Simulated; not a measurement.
# Ti3W2: further runs on a relaxed guess, part 2 of 3

Aim: for this structure of Ti3W2, compute bands, density of states and charges, tighten the relaxation and compute its phonons.

DFT PBE, scalar-relativistic, plane waves, PAW.

### 4 Relaxing to 0.001 eV/Å, on the response runs' mesh and smearing

Input file input.yaml:

```yaml
crystal:
  lattice:
    - [0.0, 2.2886030525, 11.2926580296]
    - [1.5939090122, 0.0, 11.2926580296]
    - [1.5939090122, 2.2886030525, 0.0]
  atoms:
    - { symbol: Ti, position: [0.5, 0.5, 0.5] }
    - { symbol: Ti, position: [0.6952023267, 0.6952023267, 0.3047976733] }
    - { symbol: Ti, position: [0.3047976733, 0.3047976733, 0.6952023267] }
    - { symbol: W, position: [0.9013368131, 0.9013368131, 0.0986631869] }
    - { symbol: W, position: [0.0986631869, 0.0986631869, 0.9013368131] }
basis:
  ecutwfc: 420
kpoints:
  mp_grid: { grid: [14, 14, 14] }
hamiltonian:
  xc: pbe
scf:
  occupations: { method: fermi_dirac, width: 0.15 }
output:
  forces: true
  stress: true
  eigenvalues: true
relax:
  adjacent_minimum: "off"
  f_tol: 0.001
  max_steps: 60
  cell: { stress_tol: 0.01 }
```

The run is started by

```
dft run input.yaml --threads 4 --pin off --max-ram 8192MiB --backend cpu --events-out ev --progress --plain --runs-dir out
```

Log:

```text
Warning: RAYON_NUM_THREADS=4 ignored (pool sized by the plan → 4); use --threads N
basis.fft_grid_basis auto: the FFT boxes are laid along the combinations [[1, -1, 0], [0, 1, 0], [0, 0, 1]] of the cell's own vectors, 2.789, 11.405 and 2.789 Å long. The dense box has 20×80×20 points. Along the cell's own vectors, as sized, it would have 80×80×20, 4.00 times as many. basis.fft_grid_basis: typed keeps the cell's own vectors: state it where this run's energies or levels are differenced outside the engine with another run's, or held beside a run that keeps those vectors.
band count auto-derived: 40 (N_el = 64.0; filled up to band 32; 39 by the electrons, moments and atoms)
[... 9 set-up lines as earlier in the session ...]
Crystal: 5 atoms, lattice volume = 82.387 Å³
Basis set: ecut = 420 eV, 1627 PW (Γ), FFT grids on a1−a2, a2, a3, exchange–correlation on 40×160×40 points (8 copies of the dense FFT grid, shifted against one another)
Bands: 40, of which v1, the nominal top of the filled ones, is band 32 counted from 1 (31 counted from 0)
[... 2 set-up lines as earlier in the session ...]
k-points: 428 of 2744
[... 8 set-up lines as earlier in the session ...]
SCF iter   1: F=—  HF=-28268.860264 eV  |F-HF|=—  |Δ(HF+E_count)|=         —  Δρ=7.89e-3  dr2=4.09e-1  ethr=1.77e-3  ⟨swp⟩=4.0  Hψ=63518  notcnv=0
preconditioner: auto → Kerker (q_TF=auto, 2.616 Å⁻¹)  [metal: Δε(μ)=0.001 eV  Ē_g=3.735 eV  σ=0.150 eV  W_gap=0.00  n_scr=24 (ndim 8)  ℏωp=20.0 eV  f_vac=0.000  D(μ)=7.59/eV (n_scr^D=90)]
SCF iter   2: F=—  HF=-28268.851419 eV  |F-HF|=—  |Δ(HF+E_count)|=   8.84e-3  Δρ=3.63e-3  dr2=8.21e-2  ethr=6.39e-4  ⟨swp⟩=1.0  Hψ=20547  notcnv=0
SCF iter   3: F=—  HF=-28268.849074 eV  |F-HF|=—  |Δ(HF+E_count)|=   2.35e-3  Δρ=5.21e-4  dr2=2.09e-4  ethr=1.28e-4  ⟨swp⟩=1.0  Hψ=17123  notcnv=0
SCF iter   4: F=—  HF=-28268.849058 eV  |F-HF|=—  |Δ(HF+E_count)|=   1.62e-5  Δρ=9.05e-5  dr2=8.56e-6  ethr=3.26e-7  ⟨swp⟩=2.0  Hψ=22399  notcnv=0
SCF iter   5: F=—  HF=-28268.849041 eV  |F-HF|=—  |Δ(HF+E_count)|=   1.70e-5  Δρ=2.36e-5  dr2=6.64e-7  ethr=1.34e-8  ⟨swp⟩=2.5  Hψ=28883  notcnv=0
SCF iter   6: F=-28268.849041 eV  HF=-28268.849041 eV  |F-HF|=1.46e-8  |Δ(HF+E_count)|=   6.74e-8  Δρ=5.80e-6  dr2=2.89e-8  ethr=1.56e-10  ⟨swp⟩=6.6  Hψ=63609  notcnv=0
SCF 1 converged in 6 iterations: F = -28268.849041 eV  dr2 = 2.89e-8
relax step   1: F+E_penalty+E_count = -28268.84904109 eV  Δ(F+E_penalty+E_count) = +0.000e0 eV  max|allowed force component| = 7.672e-2 eV/Å  Δτ_max = 0.0000 Å  P = +0.522 GPa  Ω = 82.387 Å³  (6 SCF iters, dr2 threshold 1.00e-7 eV, accepted)
Crystal: 5 atoms, lattice volume = 82.860 Å³
Initial density: handed on by an earlier stage of this run
Initial wavefunctions: those handed on with the density
iter 1 solved again at ethr=1.27e-4 eV; its pass at ethr=3.10e-3 eV (dr2=8.11e-2 eV) is discarded
SCF iter   1: F=—  HF=-28268.853623 eV  |F-HF|=—  |Δ(HF+E_count)|=         —  Δρ=3.16e-3  dr2=8.06e-2  ethr=1.27e-4  ⟨swp⟩=1.0  Hψ=69644  notcnv=0
preconditioner: auto → Kerker (q_TF=auto, 2.613 Å⁻¹)  [metal: Δε(μ)=0.000 eV  Ē_g=3.708 eV  σ=0.150 eV  W_gap=0.00  n_scr=24 (ndim 8)  ℏωp=20.0 eV  f_vac=0.000  D(μ)=7.71/eV (n_scr^D=94)]
SCF iter   2: F=—  HF=-28268.850433 eV  |F-HF|=—  |Δ(HF+E_count)|=   3.19e-3  Δρ=1.56e-3  dr2=1.83e-2  ethr=1.26e-4  ⟨swp⟩=1.0  Hψ=17120  notcnv=0
SCF iter   3: F=—  HF=-28268.849061 eV  |F-HF|=—  |Δ(HF+E_count)|=   1.37e-3  Δρ=2.33e-4  dr2=1.43e-4  ethr=2.86e-5  ⟨swp⟩=1.1  Hψ=17185  notcnv=0
SCF iter   4: F=—  HF=-28268.849058 eV  |F-HF|=—  |Δ(HF+E_count)|=   2.78e-6  Δρ=5.01e-5  dr2=1.74e-6  ethr=2.23e-7  ⟨swp⟩=2.0  Hψ=22696  notcnv=0
iter 5 did not close the SCF: its close was put off for the readings that it lacked (scf_convergence_deferred on its scf_iter line)
SCF iter   5: F=-28268.849058 eV  HF=-28268.849058 eV  |F-HF|=6.88e-8  |Δ(HF+E_count)|=   1.74e-7  Δρ=1.59e-5  dr2=2.07e-7  ethr=2.72e-9  ⟨swp⟩=2.2  Hψ=26522  notcnv=0
SCF iter   6: F=-28268.849058 eV  HF=-28268.849058 eV  |F-HF|=7.38e-9  |Δ(HF+E_count)|=   2.69e-8  Δρ=2.89e-6  dr2=1.07e-8  ethr=3.23e-10  ⟨swp⟩=4.2  Hψ=65862  notcnv=0
SCF 2 converged in 6 iterations: F = -28268.849058 eV  dr2 = 1.07e-8
relax step   2: F+E_penalty+E_count = -28268.84905781 eV  Δ(F+E_penalty+E_count) = -1.672e-5 eV  max|allowed force component| = 4.128e-2 eV/Å  Δτ_max = 0.0167 Å  P = -0.744 GPa  Ω = 82.860 Å³  energy of the carried Pulay correction = -1.097e-4 eV  (6 SCF iters, dr2 threshold 5.00e-7 eV, accepted)
Crystal: 5 atoms, lattice volume = 82.585 Å³
iter 1 solved again at ethr=3.70e-6 eV; its pass at ethr=3.10e-3 eV (dr2=2.37e-3 eV) is discarded
SCF iter   1: F=—  HF=-28268.850684 eV  |F-HF|=—  |Δ(HF+E_count)|=         —  Δρ=8.38e-4  dr2=2.31e-3  ethr=3.70e-6  ⟨swp⟩=1.8  Hψ=73468  notcnv=0
preconditioner: auto → Kerker (q_TF=auto, 2.615 Å⁻¹)  [metal: Δε(μ)=0.001 eV  Ē_g=3.733 eV  σ=0.150 eV  W_gap=0.00  n_scr=24 (ndim 8)  ℏωp=20.0 eV  f_vac=0.000  D(μ)=7.66/eV (n_scr^D=94)]
SCF iter   2: F=—  HF=-28268.850435 eV  |F-HF|=—  |Δ(HF+E_count)|=   2.48e-4  Δρ=4.74e-4  dr2=7.39e-4  ethr=3.60e-6  ⟨swp⟩=1.0  Hψ=17120  notcnv=0
SCF iter   3: F=—  HF=-28268.850298 eV  |F-HF|=—  |Δ(HF+E_count)|=   1.38e-4  Δρ=5.72e-5  dr2=5.04e-6  ethr=1.16e-6  ⟨swp⟩=2.0  Hψ=21987  notcnv=0
SCF iter   4: F=—  HF=-28268.850296 eV  |F-HF|=—  |Δ(HF+E_count)|=   1.98e-6  Δρ=1.68e-5  dr2=2.46e-7  ethr=7.87e-9  ⟨swp⟩=2.0  Hψ=23309  notcnv=0
iter 5 did not close the SCF: its close was put off for the readings that it lacked (scf_convergence_deferred on its scf_iter line)
SCF iter   5: F=-28268.850296 eV  HF=-28268.850296 eV  |F-HF|=6.04e-9  |Δ(HF+E_count)|=   2.70e-8  Δρ=4.18e-6  dr2=1.34e-8  ethr=3.85e-10  ⟨swp⟩=2.1  Hψ=25108  notcnv=0
SCF iter   6: F=-28268.850296 eV  HF=-28268.850296 eV  |F-HF|=3.64e-11  |Δ(HF+E_count)|=   2.62e-9  Δρ=7.69e-7  dr2=3.54e-10  ethr=2.09e-11  ⟨swp⟩=2.2  Hψ=49054  notcnv=0
the search or the solves at the SCF's close seem to have found levels that the self-consistency loop had missed (the run counts 1). By its estimate they hold 7.92e-9 electrons. The energies and the density leave them out; if the run goes on with those levels, later outputs use occupations computed again with them
SCF 3 converged in 6 iterations: F = -28268.850296 eV  dr2 = 3.54e-10
relax step   3: F+E_penalty+E_count = -28268.85029565 eV  Δ(F+E_penalty+E_count) = -1.238e-3 eV  max|allowed force component| = 7.407e-3 eV/Å  Δτ_max = 0.0064 Å  P = -0.066 GPa  Ω = 82.585 Å³  energy of the carried Pulay correction = -4.606e-5 eV  (6 SCF iters, dr2 threshold 5.00e-7 eV, accepted)
Crystal: 5 atoms, lattice volume = 82.555 Å³
iter 1 solved again at ethr=1.89e-6 eV; its pass at ethr=3.10e-3 eV (dr2=1.21e-3 eV) is discarded
SCF iter   1: F=—  HF=-28268.850426 eV  |F-HF|=—  |Δ(HF+E_count)|=         —  Δρ=3.81e-4  dr2=1.21e-3  ethr=1.89e-6  ⟨swp⟩=1.0  Hψ=67302  notcnv=0
preconditioner: auto → Kerker (q_TF=auto, 2.615 Å⁻¹)  [metal: Δε(μ)=0.001 eV  Ē_g=3.732 eV  σ=0.150 eV  W_gap=0.00  n_scr=24 (ndim 8)  ℏωp=20.0 eV  f_vac=0.000  D(μ)=7.67/eV (n_scr^D=94)]
SCF iter   2: F=—  HF=-28268.850410 eV  |F-HF|=—  |Δ(HF+E_count)|=   1.61e-5  Δρ=1.69e-4  dr2=2.41e-4  ethr=1.89e-6  ⟨swp⟩=1.0  Hψ=17120  notcnv=0
SCF iter   3: F=—  HF=-28268.850404 eV  |F-HF|=—  |Δ(HF+E_count)|=   6.91e-6  Δρ=2.14e-5  dr2=3.46e-7  ethr=3.76e-7  ⟨swp⟩=1.0  Hψ=17129  notcnv=0
SCF iter   4: F=—  HF=-28268.850395 eV  |F-HF|=—  |Δ(HF+E_count)|=   8.89e-6  Δρ=4.66e-6  dr2=2.52e-8  ethr=5.40e-10  ⟨swp⟩=2.0  Hψ=22943  notcnv=0
iter 5 did not close the SCF: its close was put off for the readings that it lacked (scf_convergence_deferred on its scf_iter line)
SCF iter   5: F=-28268.850395 eV  HF=-28268.850395 eV  |F-HF|=9.71e-10  |Δ(HF+E_count)|=   2.70e-9  Δρ=1.06e-6  dr2=1.48e-9  ethr=3.93e-11  ⟨swp⟩=2.3  Hψ=24397  notcnv=0
SCF iter   6: F=-28268.850395 eV  HF=-28268.850395 eV  |F-HF|=4.37e-11  |Δ(HF+E_count)|=  8.37e-11  Δρ=2.24e-7  dr2=5.02e-11  ethr=2.32e-12  ⟨swp⟩=1.7  Hψ=43070  notcnv=0
SCF 4 converged in 6 iterations: F = -28268.850395 eV  dr2 = 5.02e-11
relax step   4: F+E_penalty+E_count = -28268.85039463 eV  Δ(F+E_penalty+E_count) = -9.898e-5 eV  max|allowed force component| = 5.191e-3 eV/Å  Δτ_max = 0.0007 Å  P = +0.001 GPa  Ω = 82.555 Å³  energy of the carried Pulay correction = -3.890e-5 eV  (6 SCF iters, dr2 threshold 1.21e-7 eV, accepted)
Crystal: 5 atoms, lattice volume = 82.549 Å³
iter 1 solved again at ethr=3.50e-6 eV; its pass at ethr=3.10e-3 eV (dr2=2.24e-3 eV) is discarded
SCF iter   1: F=—  HF=-28268.850509 eV  |F-HF|=—  |Δ(HF+E_count)|=         —  Δρ=5.26e-4  dr2=2.23e-3  ethr=3.50e-6  ⟨swp⟩=1.0  Hψ=67318  notcnv=0
preconditioner: auto → Kerker (q_TF=auto, 2.615 Å⁻¹)  [metal: Δε(μ)=0.001 eV  Ē_g=3.731 eV  σ=0.150 eV  W_gap=0.00  n_scr=24 (ndim 8)  ℏωp=20.0 eV  f_vac=0.000  D(μ)=7.67/eV (n_scr^D=94)]
SCF iter   2: F=—  HF=-28268.850462 eV  |F-HF|=—  |Δ(HF+E_count)|=   4.72e-5  Δρ=2.39e-4  dr2=4.57e-4  ethr=3.49e-6  ⟨swp⟩=1.0  Hψ=17120  notcnv=0
SCF iter   3: F=—  HF=-28268.850444 eV  |F-HF|=—  |Δ(HF+E_count)|=   1.84e-5  Δρ=3.07e-5  dr2=1.32e-6  ethr=7.15e-7  ⟨swp⟩=1.0  Hψ=17133  notcnv=0
SCF iter   4: F=—  HF=-28268.850439 eV  |F-HF|=—  |Δ(HF+E_count)|=   4.73e-6  Δρ=6.06e-6  dr2=4.24e-8  ethr=2.07e-9  ⟨swp⟩=2.0  Hψ=22771  notcnv=0
iter 5 did not close the SCF: its close was put off for the readings that it lacked (scf_convergence_deferred on its scf_iter line)
SCF iter   5: F=-28268.850439 eV  HF=-28268.850439 eV  |F-HF|=1.52e-9  |Δ(HF+E_count)|=   6.46e-9  Δρ=1.54e-6  dr2=2.70e-9  ethr=6.62e-11  ⟨swp⟩=2.1  Hψ=23738  notcnv=0
SCF iter   6: F=-28268.850439 eV  HF=-28268.850439 eV  |F-HF|=1.02e-10  |Δ(HF+E_count)|=  1.60e-10  Δρ=3.51e-7  dr2=1.32e-10  ethr=4.22e-12  ⟨swp⟩=2.7  Hψ=53789  notcnv=0
SCF 5 converged in 6 iterations: F = -28268.850439 eV  dr2 = 1.32e-10
relax step   5: F+E_penalty+E_count = -28268.85043882 eV  Δ(F+E_penalty+E_count) = -4.419e-5 eV  max|allowed force component| = 5.912e-4 eV/Å  Δτ_max = 0.0010 Å  P = +0.004 GPa  Ω = 82.549 Å³  energy of the carried Pulay correction = -3.750e-5 eV  (6 SCF iters, dr2 threshold 2.11e-8 eV, accepted)
Crystal: 5 atoms, lattice volume = 82.550 Å³
iter 1 solved again at ethr=7.15e-9 eV; its pass at ethr=3.10e-3 eV (dr2=4.58e-6 eV) is discarded
SCF iter   1: F=—  HF=-28268.850440 eV  |F-HF|=—  |Δ(HF+E_count)|=         —  Δρ=3.05e-5  dr2=4.33e-6  ethr=7.15e-9  ⟨swp⟩=2.0  Hψ=80812  notcnv=0
preconditioner: auto → Kerker (q_TF=auto, 2.615 Å⁻¹)  [metal: Δε(μ)=0.001 eV  Ē_g=3.733 eV  σ=0.150 eV  W_gap=0.00  n_scr=24 (ndim 8)  ℏωp=20.0 eV  f_vac=0.000  D(μ)=7.67/eV (n_scr^D=94)]
SCF iter   2: F=—  HF=-28268.850440 eV  |F-HF|=—  |Δ(HF+E_count)|=   2.94e-8  Δρ=1.59e-5  dr2=8.31e-7  ethr=6.77e-9  ⟨swp⟩=1.0  Hψ=17120  notcnv=0
SCF iter   3: F=—  HF=-28268.850440 eV  |F-HF|=—  |Δ(HF+E_count)|=   3.45e-8  Δρ=2.81e-6  dr2=8.39e-9  ethr=1.30e-9  ⟨swp⟩=1.0  Hψ=17121  notcnv=0
iter 4 did not close the SCF: its close was put off for the readings that it lacked (scf_convergence_deferred on its scf_iter line)
SCF iter   4: F=-28268.850440 eV  HF=-28268.850440 eV  |F-HF|=3.97e-10  |Δ(HF+E_count)|=   1.47e-9  Δρ=6.85e-7  dr2=4.69e-10  ethr=1.31e-11  ⟨swp⟩=2.2  Hψ=20721  notcnv=0
iter 5 did not close the SCF: its close was put off for the readings that it lacked (scf_convergence_deferred on its scf_iter line)
SCF iter   5: F=-28268.850440 eV  HF=-28268.850440 eV  |F-HF|=0.00e0  |Δ(HF+E_count)|=  1.06e-10  Δρ=1.74e-7  dr2=1.54e-11  ethr=1.00e-12  ⟨swp⟩=2.0  Hψ=25359  notcnv=0
SCF iter   6: F=-28268.850440 eV  HF=-28268.850440 eV  |F-HF|=0.00e0  |Δ(HF+E_count)|=  3.64e-12  Δρ=3.45e-8  dr2=9.39e-13  ethr=1.00e-12  ⟨swp⟩=2.0  Hψ=40014  notcnv=0
SCF 6 converged in 6 iterations: F = -28268.850440 eV  dr2 = 9.39e-13
relax step   6: F+E_penalty+E_count = -28268.85043997 eV  Δ(F+E_penalty+E_count) = -1.150e-6 eV  max|allowed force component| = 9.347e-5 eV/Å  Δτ_max = 0.0000 Å  P = +0.001 GPa  Ω = 82.550 Å³  energy of the carried Pulay correction = -3.777e-5 eV  (6 SCF iters, dr2 threshold 6.55e-10 eV, accepted)
Initial wavefunctions: pseudopotential atomic-orbital guess (no wavefunctions were taken with the density)
iter 1 solved again at ethr=2.54e-8 eV; its pass at ethr=3.10e-3 eV (dr2=1.63e-5 eV) is discarded
SCF iter   1: F=—  HF=-28268.850458 eV  |F-HF|=—  |Δ(HF+E_count)|=         —  Δρ=1.02e-4  dr2=1.83e-7  ethr=2.54e-8  ⟨swp⟩=3.4  Hψ=111217  notcnv=0
SCF iter   2: F=—  HF=-28268.850471 eV  |F-HF|=—  |Δ(HF+E_count)|=   1.35e-5  Δρ=5.20e-5  dr2=4.71e-8  ethr=2.86e-10  ⟨swp⟩=2.0  Hψ=24641  notcnv=0
SCF iter   3: F=—  HF=-28268.850475 eV  |F-HF|=—  |Δ(HF+E_count)|=   4.43e-6  Δρ=4.48e-7  dr2=8.94e-11  ethr=7.37e-11  ⟨swp⟩=1.0  Hψ=17120  notcnv=0
SCF iter   4: F=—  HF=-28268.850475 eV  |F-HF|=—  |Δ(HF+E_count)|=  6.18e-11  Δρ=1.49e-7  dr2=6.04e-12  ethr=1.00e-12  ⟨swp⟩=1.6  Hψ=17977  notcnv=0
iter 5 did not close the SCF: its close was put off for the readings that it lacked (scf_convergence_deferred on its scf_iter line)
SCF iter   5: F=-28268.850475 eV  HF=-28268.850475 eV  |F-HF|=7.28e-12  |Δ(HF+E_count)|=  3.64e-12  Δρ=3.35e-8  dr2=4.63e-13  ethr=1.00e-12  ⟨swp⟩=1.0  Hψ=17120  notcnv=0
iter 6 did not close the SCF: its close was put off for the readings that it lacked (scf_convergence_deferred on its scf_iter line)
SCF iter   6: F=-28268.850475 eV  HF=-28268.850475 eV  |F-HF|=3.64e-12  |Δ(HF+E_count)|=  3.64e-12  Δρ=7.22e-9  dr2=3.53e-14  ethr=1.00e-12  ⟨swp⟩=1.0  Hψ=17120  notcnv=0
iter 7 did not close the SCF: its close was put off for the readings that it lacked (scf_convergence_deferred on its scf_iter line)
SCF iter   7: F=-28268.850475 eV  HF=-28268.850475 eV  |F-HF|=7.28e-12  |Δ(HF+E_count)|=  3.64e-12  Δρ=1.48e-9  dr2=1.79e-15  ethr=1.00e-12  ⟨swp⟩=1.0  Hψ=17120  notcnv=0
iter 8 did not close the SCF: its close was put off for the readings that it lacked (scf_convergence_deferred on its scf_iter line)
SCF iter   8: F=-28268.850475 eV  HF=-28268.850475 eV  |F-HF|=1.46e-11  |Δ(HF+E_count)|=    0.00e0  Δρ=3.51e-10  dr2=9.04e-17  ethr=1.00e-12  ⟨swp⟩=1.0  Hψ=17120  notcnv=0
SCF iter   9: F=-28268.850475 eV  HF=-28268.850475 eV  |F-HF|=7.28e-12  |Δ(HF+E_count)|=    0.00e0  Δρ=7.03e-11  dr2=2.93e-18  ethr=1.00e-12  ⟨swp⟩=2.0  Hψ=40144  notcnv=0
SCF 7 converged in 9 iterations: F = -28268.850475 eV  dr2 = 2.93e-18
relax step   7: F+E_penalty+E_count = -28268.85047549 eV  Δ(F+E_penalty+E_count) = -3.552e-5 eV  max|allowed force component| = 8.945e-5 eV/Å  Δτ_max = 0.0000 Å  P = +0.000 GPa  Ω = 82.550 Å³  stress off target by 6.97e-4 GPa  SCF on the basis re-selected at this cell (its energy is not comparable with the rows above)  (9 SCF iters)
basis re-selected at this cell: Δ(F+E_penalty+E_count) = -3.552e-5 eV, ΔP = -0.000 GPa vs the last step (what re-selecting the basis moved, of the pressure what is left beyond the Pulay correction that the steps carried, after the strain that the cell walked since its last selection, with what the two solves' SCF thresholds leave and, on support functions, any second-order correction that the steps lacked; it is no measure of the basis error at this ecutwfc). This SCF's stress stands 6.97e-4 GPa from its target on what of the cell is left free (relax.cell.stress_tol is 1.00e-2 GPa) and its largest allowed force component is 8.94e-5 eV/Å (relax.f_tol is 1.00e-3 eV/Å): within both
SCF converged after 9 iterations
Free energy (F): -28268.850475 eV
Harris-Foulkes:  -28268.850475 eV  (|F-HF|=7.28e-12)
Internal energy: -28268.298308 eV  (E = F + TS)
E sigma→0 (E₀):  -28268.574392 eV
Entropy (-TS):   -0.552168 eV (-110.434 meV/atom)
Fermi energy:    16.704997 eV
--- Per-component energies (eV) ---
  E_band       = -647.043500
  E_kinetic    = 1717.994442
  E_local      = -3746.642102  (includes V_loc(G=0)·N_el)
  E_nonlocal   = 26.777750
  E_hartree    = 1480.661963
  E_xc         = -826.114113
  E_vxc        = -843.338643  (∫ρ·V_xc dr)
  E_paw        = -20268.206229  (= ΣΔE_a)
  E_vpaw       = -763.159119  (= ΣTr[D̂ρ^β])
  E_aug_tail   = 0.000246  (compensation charges beyond the density's cutoff)
  E_ewald      = -6652.770265
  E_smearing   = -0.552168  (= −TS)
  E_closure    = 0.000000  (closes the sum)
  Σ components = -28268.850475   (vs F -28268.850475, Δ=0.00e0)
--- Forces (eV/Å), atoms counted from 1 ---
  atom   1  Ti     0.00000000     0.00000000     0.00000000
  atom   2  Ti     0.00000000     0.00000000     0.00000351
  atom   3  Ti     0.00000000     0.00000000    -0.00000351
  atom   4  W      0.00000000     0.00000000     0.00008945
  atom   5  W      0.00000000     0.00000000    -0.00008945
  max |Σ_I F_I| component: 0.00e0 eV/Å
--- Stress (GPa, compression-positive) ---
        0.000070       0.000000       0.000000
        0.000000       0.000697       0.000000
        0.000000       0.000000      -0.000015
  P = ⅓ Tr σ = 0.0003 GPa (0.003 kbar)
--- Band table (eV; the first three rows and the last of 428) ---
  k-point 0: bands = ["-56.6077", "-56.6077", "-39.6977", "-39.6543", "-39.5957", "-20.9246", "-20.9045", "-20.5399", "-20.5380", "-20.3662", "-20.3662", "-16.0511", "-15.8353", "-15.7721", "-15.7283", "-15.6649", "-15.6160", "-15.5835", "-15.5822", "-15.5346", "9.2589", "10.0433", "11.8940", "12.7355", "13.3271", "14.8506", "14.9885", "16.5634", "16.7074", "16.8891", "17.0627", "17.0802", "17.1597", "17.4663", "17.4905", "17.6038", "18.0725", "18.8248", "18.9185", "19.1231"]
  k-point 1: bands = ["-56.6050", "-56.6049", "-39.6932", "-39.6509", "-39.5917", "-20.9185", "-20.8999", "-20.5628", "-20.5616", "-20.3878", "-20.3877", "-16.0457", "-15.8331", "-15.7767", "-15.7366", "-15.6806", "-15.6324", "-15.5981", "-15.5960", "-15.5483", "9.4270", "10.2067", "12.0125", "12.8635", "13.4437", "14.8765", "15.0090", "16.4487", "16.6250", "16.8487", "16.9621", "16.9805", "17.1016", "17.2260", "17.4684", "17.5346", "18.3493", "18.7942", "18.9627", "19.0355"]
  k-point 2: bands = ["-56.5973", "-56.5972", "-39.6806", "-39.6414", "-39.5806", "-20.9014", "-20.8869", "-20.6492", "-20.6482", "-20.4257", "-20.4255", "-16.0312", "-15.8407", "-15.7929", "-15.7560", "-15.7412", "-15.6954", "-15.6262", "-15.6167", "-15.5684", "9.9062", "10.6574", "12.3362", "13.2178", "13.7609", "14.9212", "15.0458", "16.1063", "16.3977", "16.4560", "16.5318", "16.8755", "16.9889", "17.0948", "17.2953", "17.8137", "18.6785", "18.8317", "18.9745", "19.2084"]
  k-point 427: bands = ["-56.6077", "-56.6077", "-39.6977", "-39.6543", "-39.5957", "-20.9251", "-20.9040", "-20.5399", "-20.5379", "-20.3662", "-20.3661", "-16.0546", "-15.8136", "-15.7903", "-15.7284", "-15.6646", "-15.6162", "-15.5835", "-15.5822", "-15.5346", "9.3962", "9.8012", "12.0930", "12.7222", "13.3498", "14.8352", "15.0093", "15.9349", "16.7756", "17.0551", "17.1872", "17.2096", "17.2374", "17.3095", "17.3515", "17.6262", "18.1159", "19.1292", "19.2107", "19.3075"]
--- Relaxed structure (6 steps of the walk, 6 accepted, 1 SCFs on fresh bases) ---
  F+E_penalty+E_count = -28268.85047549 eV   max|allowed force component| = 8.945e-5 eV/Å   (the final SCF, on the basis selected at the relaxed cell)
  cell:  # Å, volume = 82.5497 Å³
    - [0.0, 2.2837885669036604, 11.327167510859384]
    - [1.595542646194493, 0.0, 11.327167510859384]
    - [1.595542646194493, 2.2837885669036604, 0.0]
  atoms:
    - { symbol: Ti, position: [0.4999999999999999, 0.5, 0.5] }
    - { symbol: Ti, position: [0.6957087363860543, 0.6957087363860546, 0.30429126361394554] }
    - { symbol: Ti, position: [0.30429126361394554, 0.30429126361394565, 0.6957087363860543] }
    - { symbol: W, position: [0.9012563173626942, 0.9012563173626944, 0.09874368263730571] }
    - { symbol: W, position: [0.09874368263730558, 0.09874368263730592, 0.9012563173626943] }
```

It took 3.8 min on 4 threads of Intel Xeon at 2.70GHz, shared host; peak memory 1.3 GiB.

The steps of the relaxation:

```
step  energy from step 1 (eV/cell)  largest force component (eV/Å)  pressure (GPa)  volume (Å³)
   1                        0.0000                          0.0767            0.52        82.39
   2                        0.0000                          0.0413           -0.74        82.86
   3                       -0.0013                          0.0074           -0.07        82.59
   4                       -0.0014                          0.0052            0.00        82.55
   5                       -0.0014                          0.0006            0.00        82.55
   6                       -0.0014                          0.0001            0.00        82.55
   7                       -0.0014                          0.0001            0.00        82.55
```

Step 1 is the start. Step 7 repeats the geometry before it on a plane-wave basis chosen anew for that cell, so its energy need not be comparable with the rows above.

Lengths and angles in the start's conventional setting:

|  | before | after | change |
| --- | --- | --- | --- |
| a (Å) | 3.188 | 3.191 | +0.1 % |
| b (Å) | 4.577 | 4.568 | -0.2 % |
| c (Å) | 22.585 | 22.654 | +0.3 % |
| volume (Å³/atom) | 16.48 | 16.51 | +0.2 % |
| shortest distance (Å) | 2.701 | 2.715 | +0.5 % |
| space group (0.01 Å) | Fmmm | Fmmm | same |

Forces and stress were held to the start's 8 operations: a distortion of lower symmetry was not tested.

(Continued in part 3 of 3.)
